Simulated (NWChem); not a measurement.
```json
[
 {"": "A", "SMILES": "B", "formula": "BH3", "geometry optimised at": "PBE0/def2-SVP"},
 {"": "B", "SMILES": "C[SiH2]C", "formula": "C2H8Si", "geometry optimised at": "PBE0/def2-SVP"},
 {"": "C", "SMILES": "C(I)I", "formula": "CH2I2", "geometry optimised at": "PBE0/def2-SVP"},
 {"": "D", "SMILES": "C1OCOCO1", "formula": "C3H6O3", "geometry optimised at": "PBE0/def2-SVP"}
]
```

Q: Rank by dipole moment, lowest first, as NWChem gives it at M06-2X/def2-TZVPD; def2 core potentials past Kr. Flexible species stand in one conformer each, which need not be the lowest.

A: A (0.00 D), B (0.69 D), C (1.15 D), D (2.00 D)
